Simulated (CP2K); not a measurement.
# CH7GeN (SMILES [CH3][GeH2][NH2]) at AM1

Aim: the vertical electron affinity of CH7GeN at AM1, from 2 runs. Input form: an ASE script.

The results are computed with CP2K 2026.2.

### Step 1. Starting point

The species is CH7GeN (10 atoms), meant as a singlet with charge 0. As SMILES, `[CH3][GeH2][NH2]`. Geometry: a GFN2-xTB relaxation, a rough one for these elements and not checked as a minimum. This is one conformer, not always the lowest.

Bond lengths: C1–Ge2 1.961 Å, Ge2–N3 1.817 Å, C1–H4 1.087 Å, C1–H5 1.088 Å, C1–H6 1.087 Å, Ge2–H7 1.519 Å, Ge2–H8 1.502 Å, N3–H9 1.010 Å, N3–H10 1.010 Å. Some angles: C1–Ge2–N3 107.0°, C1–Ge2–H7 111.1°, C1–Ge2–H8 113.3°, N3–Ge2–H7 113.8°, N3–Ge2–H8 104.6°, Ge2–C1–H4 111.5°, Ge2–C1–H5 110.9°, Ge2–C1–H6 109.9°, Ge2–N3–H9 116.1°, Ge2–N3–H10 117.0°.

### Step 2. Energy and gradient at AM1

run.py

```python
import numpy as np
from ase import Atoms
from ase.calculators.cp2k import CP2K

atoms = Atoms(['C', 'Ge', 'N', 'H', 'H', 'H', 'H', 'H', 'H', 'H'],
              positions=[(-0.993250, 0.541310, -0.937110),
                         (0.083230, -0.720640, 0.109780),
                         (1.071120, 0.263130, 1.274970),
                         (-1.671630, 0.023680, -1.609690),
                         (-0.357020, 1.189930, -1.535070),
                         (-1.582140, 1.166750, -0.271120),
                         (0.913200, -1.613860, -0.796810),
                         (-0.741020, -1.625000, 0.980280),
                         (1.607970, 1.019420, 0.873830),
                         (1.669530, -0.244720, 1.910930)])
atoms.set_cell([13.3, 12.8, 13.5])
atoms.center()
template = """
&FORCE_EVAL
    METHOD QS
    &DFT
        &QS
            METHOD AM1
            EPS_DEFAULT 1.0E-10
            &SE
                &COULOMB
                    CUTOFF [angstrom] 50
                    RC_RANGE [angstrom] 0
                &END COULOMB
                &EXCHANGE
                    CUTOFF [angstrom] 50
                    RC_RANGE [angstrom] 0
                &END EXCHANGE
            &END SE
        &END QS
        # no periodic images
        &POISSON
            PERIODIC NONE
            POISSON_SOLVER ANALYTIC
        &END POISSON
        &SCF
            SCF_GUESS ATOMIC
            EPS_SCF 1.0E-07
            MAX_SCF 50
            &OT
                MINIMIZER DIIS
                PRECONDITIONER FULL_ALL
            &END OT
            &OUTER_SCF
                EPS_SCF 1.0E-07
                MAX_SCF 10
            &END OUTER_SCF
        &END SCF
        &PRINT
            &MOMENTS
                PERIODIC F
                REFERENCE COM
                MAX_MOMENT 1
            &END MOMENTS
            &MO_CUBES
                NLUMO 3
                NHOMO -1
                WRITE_CUBE F
            &END MO_CUBES
            &HIRSHFELD OFF
            &END HIRSHFELD
        &END PRINT
    &END DFT
    # atoms, cell and kinds
    &SUBSYS
    &END SUBSYS
&END FORCE_EVAL
"""
calculator = CP2K(command="cp2k.psmp -s", label="mol", inp=template, basis_set=None, basis_set_file=None, potential_file=None, pseudo_potential=None, xc=None, cutoff=None, max_scf=None, charge=None, uks=False,
            force_eval_method=None, print_level="LOW", poisson_solver=None, stress_tensor=False)
atoms.calc = calculator
print("E / eV:", round(atoms.get_potential_energy(), 6))
forces = atoms.get_forces()
print(np.array2string(forces, precision=5, suppress_small=True))
print("largest force / (eV/A): %.4f" % np.linalg.norm(forces, axis=1).max())
```

Launch:

```
$ OMP_NUM_THREADS=1 python run.py
```

What it wrote:

```text
E / eV: -513.58885
[[ 0.19936 -0.04116  0.12246]
 [-0.24584 -0.26716 -0.26692]
 [ 1.90161  0.79693  0.52535]
 [-0.43727 -0.59963 -0.4199 ]
 [ 0.63946  0.39678 -0.37187]
 [-0.39512  0.39916  0.66068]
 [ 0.31484 -0.05052 -0.27955]
 [-0.46624 -0.31651  0.334  ]
 [-0.70736 -0.66461  0.30606]
 [-0.80344  0.34673 -0.6103 ]]
largest force / (eV/A): 2.1277
```

mol.out, cut to the lines that bear on the results:

```text
CP2K| version string:                                       CP2K version 2026.2
[...]
 GLOBAL| Method name                                                        CP2K
[...]
 GLOBAL| Run type                                                   ENERGY_FORCE
[...]
 *** WARNING in qs_kind_types.F:2264 :: Information provided in the input ***
 *** file regarding BASIS for KIND <C> will be ignored!                   ***
 *** WARNING in qs_kind_types.F:2264 :: Information provided in the input ***
 *** file regarding BASIS for KIND <Ge> will be ignored!                  ***
 *** WARNING in qs_kind_types.F:2264 :: Information provided in the input ***
 *** file regarding BASIS for KIND <N> will be ignored!                   ***
 *** WARNING in qs_kind_types.F:2264 :: Information provided in the input ***
 *** file regarding BASIS for KIND <H> will be ignored!                   ***
[...]
  *** SCF run converged in    10 steps ***
[...]
 SE_DIPOLE| Moment [Debye]         -0.93770707       0.42585355       0.79444636
 SE_DIPOLE| Derivative [a.u.]       0.00000000       0.00000000       0.00000000
 *** WARNING in qs_scf_post_se.F:140 :: Printing of MO cube files not ***
 *** implemented for Semi-Empirical method.                           ***
 ENERGY| Total FORCE_EVAL ( QS ) energy [hartree]            -18.874043775211391
[...]
```

Run time: 1.7 s. Hardware: 1 thread of AMD EPYC 9R45 (Zen 5), shared host; peak memory 0.18 GiB.

### Step 3. The doublet anion

cp2k_ase.py

```python
import numpy as np
from ase import Atoms
from ase.calculators.cp2k import CP2K

atoms = Atoms(['C', 'Ge', 'N', 'H', 'H', 'H', 'H', 'H', 'H', 'H'],
              positions=[(-0.993250, 0.541310, -0.937110),
                         (0.083230, -0.720640, 0.109780),
                         (1.071120, 0.263130, 1.274970),
                         (-1.671630, 0.023680, -1.609690),
                         (-0.357020, 1.189930, -1.535070),
                         (-1.582140, 1.166750, -0.271120),
                         (0.913200, -1.613860, -0.796810),
                         (-0.741020, -1.625000, 0.980280),
                         (1.607970, 1.019420, 0.873830),
                         (1.669530, -0.244720, 1.910930)])
atoms.set_cell([13.3, 12.8, 13.5])
atoms.center()
cp2k_input = """
&FORCE_EVAL
   METHOD QUICKSTEP
   &DFT
      CHARGE -1
      MULTIPLICITY 2
      UKS T
      &QS
         METHOD AM1
         EPS_DEFAULT 1.0E-10
         &SE
            &COULOMB
               CUTOFF [angstrom] 50
               RC_RANGE [angstrom] 0
            &END COULOMB
            &EXCHANGE
               CUTOFF [angstrom] 50
               RC_RANGE [angstrom] 0
            &END EXCHANGE
         &END SE
      &END QS
      &POISSON
         PERIODIC NONE
         POISSON_SOLVER ANALYTIC
      &END POISSON
      &SCF
         SCF_GUESS ATOMIC
         EPS_SCF 1.0E-07
         MAX_SCF 50
         &OT
            MINIMIZER DIIS
            PRECONDITIONER FULL_ALL
         &END OT
         &OUTER_SCF
            EPS_SCF 1.0E-07
            MAX_SCF 5
         &END OUTER_SCF
      &END SCF
      ! extra output
      &PRINT
         &MOMENTS
            PERIODIC F
            REFERENCE COM
            MAX_MOMENT 1
         &END MOMENTS
         &MO_CUBES
            NLUMO 5
            NHOMO -1
            WRITE_CUBE F
         &END MO_CUBES
         &HIRSHFELD OFF
         &END HIRSHFELD
      &END PRINT
   &END DFT
   &SUBSYS
   &END SUBSYS
&END FORCE_EVAL
"""
cp2k = CP2K(command="cp2k.psmp -s", label="mol", inp=cp2k_input, basis_set=None, basis_set_file=None, potential_file=None, pseudo_potential=None, xc=None, cutoff=None, max_scf=None, charge=None, uks=False,
            force_eval_method=None, print_level="LOW", poisson_solver=None, stress_tensor=False)
atoms.calc = cp2k
print("E / eV:", round(atoms.get_potential_energy(), 6))
forces = atoms.get_forces()
print(np.array2string(forces, precision=5, suppress_small=True))
print("largest force / (eV/A): %.4f" % np.linalg.norm(forces, axis=1).max())
```

Launch:

```
$ OMP_NUM_THREADS=1 python cp2k_ase.py
```

What it wrote:

```text
E / eV: -512.788566
[[ 0.04545  0.26211 -0.34761]
 [-1.1361   0.93751  0.38025]
 [ 1.70337  1.9215   1.97334]
 [-0.42753 -0.6227  -0.40903]
 [ 0.63685  0.40905 -0.3847 ]
 [-0.3691   0.35809  0.72216]
 [ 1.12685 -1.49048 -1.48204]
 [-0.50871 -0.97007  0.4952 ]
 [-0.47593 -0.96173  0.023  ]
 [-0.59514  0.15672 -0.97058]]
largest force / (eV/A): 3.2385
```

mol.out, cut to the lines that bear on the results:

```text
CP2K| version string:                                       CP2K version 2026.2
[...]
 GLOBAL| Method name                                                        CP2K
[...]
 GLOBAL| Run type                                                   ENERGY_FORCE
[...]
 *** WARNING in qs_kind_types.F:2264 :: Information provided in the input ***
 *** file regarding BASIS for KIND <C> will be ignored!                   ***
 *** WARNING in qs_kind_types.F:2264 :: Information provided in the input ***
 *** file regarding BASIS for KIND <Ge> will be ignored!                  ***
 *** WARNING in qs_kind_types.F:2264 :: Information provided in the input ***
 *** file regarding BASIS for KIND <N> will be ignored!                   ***
 *** WARNING in qs_kind_types.F:2264 :: Information provided in the input ***
 *** file regarding BASIS for KIND <H> will be ignored!                   ***
[...]
  *** SCF run converged in    36 steps ***
[...]
 SE_DIPOLE| Moment [Debye]          0.28767153      -1.63659966      -0.42840422
 SE_DIPOLE| Derivative [a.u.]       0.00000000       0.00000000       0.00000000
 *** WARNING in qs_scf_post_se.F:140 :: Printing of MO cube files not ***
 *** implemented for Semi-Empirical method.                           ***
 ENERGY| Total FORCE_EVAL ( QS ) energy [hartree]            -18.844633877067967
[...]
```

It took 2.5 s on 1 thread of AMD EPYC 9R45 (Zen 5), shared host; peak memory 0.19 GiB.

### Step 4. Results

Level: AM1.

| quantity | value |
| --- | --- |
| singlet CH7GeN: total energy | -18.87404 Eh |
| singlet CH7GeN: dipole moment | 1.30 D |
| singlet CH7GeN: heat of formation | 2.9 kcal/mol |
| doublet anion: total energy | -18.84463 Eh |
| doublet anion: heat of formation | 21.3 kcal/mol |
| vertical electron affinity (to the doublet anion) | -0.800 eV |

What this shows: The anion lies 0.80 eV (77.2 kJ/mol) above the neutral: the electron isn't bound at this level.
